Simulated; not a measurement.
# Se3S: from a guess to a relaxed structure

Aim: relax a trial structure of Se3S and see where it ends, then test the end with a random kick.

Computed with an electronic-structure code (DFT PBE, scalar-relativistic, plane waves, PAW, unless a step's input says otherwise).

### Step 1. The system as given

The structure is tetragonal, space group P4/mmm (No. 123). Conventional cell: a = 4.468 Å, b = 4.468 Å, c = 4.492 Å, α = 90.00°, β = 90.00°, γ = 90.00°. Se (site symmetry mmm) is surrounded by 8 Se at 3.16 to 3.17 Å and 4 S at 3.17 Å. Se (site symmetry 4/mmm) is surrounded by 4 S at 3.16 Å and 8 Se at 3.17 Å. S (site symmetry 4/mmm) is surrounded by 12 Se at 3.16 to 3.17 Å.

As a file:

```
Se S
1.0
     4.46812    0.00000    0.00000
     0.00000    4.46812    0.00000
     0.00000    0.00000    4.49203
Se S
3 1
Cartesian
  0.0000 2.2341 2.2460
  2.2341 0.0000 2.2460
  2.2341 2.2341 0.0000
  0.0000 0.0000 0.0000
```

The cell is invented: species swapped into a database cell of CdAu3 (P4/mmm, No. 123), with S on the Cd sites and Se on the Au sites. Its size is a rough estimate.

### Step 2. Probe: one point on a coarse mesh

Contents of input.yaml:

```yaml
crystal:
  lattice:
    - [4.46811923, 0.0, 0.0]
    - [0.0, 4.46811923, 0.0]
    - [0.0, 0.0, 4.49203018]
  atoms:
    - { symbol: Se, position: [0.0, 0.5, 0.5] }
    - { symbol: Se, position: [0.5, 0.0, 0.5] }
    - { symbol: Se, position: [0.5, 0.5, 0.0] }
    - { symbol: S, position: [0.0, 0.0, 0.0] }
basis:
  ecutwfc: 420
kpoints:
  mp_grid: { grid: [4, 4, 4] }
hamiltonian:
  xc: pbe
scf:
  occupations: { method: gaussian, width: 0.1 }
  lower_state_search: "off"
output:
  forces: true
  stress: true
  eigenvalues: true
```

The run is started by

```console
$ dft run input.yaml --threads 1 --pin off --max-ram 2048MiB --backend cpu --events-out ev --progress --plain --runs-dir out
```

Standard output, shortened:

```text
[...]
SCF converged after 7 iterations
Free energy (F): -17305.494174 eV
[...]
E sigma→0 (E₀):  -17305.481768 eV
Entropy (-TS):   -0.024812 eV (-6.203 meV/atom)
Fermi energy:    8.066758 eV
[...]
--- Forces (eV/Å), atoms counted from 1 ---
  atom   1  Se     0.00000000     0.00000000     0.00000000
  atom   2  Se     0.00000000    -0.00000000    -0.00000000
  atom   3  Se    -0.00000000    -0.00000000    -0.00000000
  atom   4  S     -0.00000000    -0.00000000    -0.00000000
[...]
--- Stress (GPa, compression-positive) ---
       -7.917128      -0.000000      -0.000000
       -0.000000      -7.917128      -0.000000
       -0.000000      -0.000000      -7.336146
  P = ⅓ Tr σ = -7.7235 GPa (-77.235 kbar)
--- Band table (eV; the first three rows and the last of 18) ---
[...]
```

Run time: 1.6 s. Hardware: 1 thread of Intel Xeon 6975P-C (Granite Rapids), shared host; peak memory 0.41 GiB.

The probe gives pressure -7.7 GPa, largest force 0.00 eV/Å, gap on this mesh none (metal). A cheap, loose relaxation comes first.

[end of part 1 of 4]
